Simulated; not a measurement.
This script for a ladder of methods at one geometry of BH3OSeSi, SMILES [SeH][SiH]1BO1 with the Python package of the program (0.2.0) holds a mistake.

`bh3osesi_methods.py`:
```python
import dft as az

geometry = (
    az.Crystal.molecule()
    .atom("Se", (-1.77, 0.2903, -1.2039))
    .atom("Si", (-0.12, 0.2776, 0.2998))
    .atom("B", (1.1691, -1.1907, 0.0183))
    .atom("O", (0.1055, -1.2587, 0.9099))
    .atom("H", (-1.6275, 1.8423, -1.4109))
    .atom("H", (-0.0965, 1.2361, 1.4299))
    .atom("H", (2.4006, -1.2649, -0.0887))
)

setup = (
    geometry.calculation()
    .basis(gaussian="def2-SVP")
    .basis(500)
)

methods = ["mp2", "ccsd", "ccsd_t"]
reports = [setup.correlation(m).run(threads=1).report for m in methods]
print(f"Hartree-Fock reference {reports[0]['reference_energy_ev'] / 27.211386246:.6f} Ha")
best = reports[-1]["free_energy_ev"] - reports[-1]["reference_energy_ev"]
for method, each in zip(methods, reports):
    gained = each["free_energy_ev"] - each["reference_energy_ev"]
    print(f"{method:8s} total {each['free_energy_ev'] / 27.211386246:.6f} Ha  correlation {gained:9.4f} eV  ({100 * gained / best:.1f} % of the last)")
```

Running `python bh3osesi_methods.py` prints:
```text
Traceback (most recent call last):
  File "bh3osesi_methods.py", line 21, in <module>
    reports = [setup.correlation(m).run(threads=1).report for m in methods]
               ~~~~~~~~~~~~~~~~~~~~~~~~^^^^^^^^^^^
  ...
dft.RefusalError: invalid value for `basis.gaussian`: such a run doesn't read basis.ecutwfc; remove what it names
```
(Library frames cut from the traceback.)

Why does it end like this?

The fault: a plane-wave cutoff beside a Gaussian basis. The change:

```diff
--- before
+++ after
@@ -13,7 +13,3 @@
 
-setup = (
-    geometry.calculation()
-    .basis(gaussian="def2-SVP")
-    .basis(500)
-)
+setup = geometry.calculation().basis(gaussian="def2-SVP")
```

With that change:

```console
$ python bh3osesi_methods.py
Hartree-Fock reference -2789.587086 Ha
mp2      total -2790.182717 Ha  correlation  -16.2079 eV  (92.4 % of the last)
ccsd     total -2790.212022 Ha  correlation  -17.0054 eV  (96.9 % of the last)
ccsd_t   total -2790.232053 Ha  correlation  -17.5504 eV  (100.0 % of the last)
```

Caveats:
- Total energies depend on the basis set; only differences at equal settings carry meaning.
- The geometry is a force-field or estimated start, not a minimum of this method, and the basis set is short of its limit. A lower total doesn't mark the better method: functionals have no common bound, and MP2 and coupled cluster aren't variational.
- Inner cores stay frozen; a filled d shell under the valence of the heavier atoms is correlated with it.
- Wall time of the script: 14 s on 1 thread of Arm Neoverse V2, on a shared host, peak memory 0.37 GiB.

(Lines on the test bed's own set-up are left out of the output.)
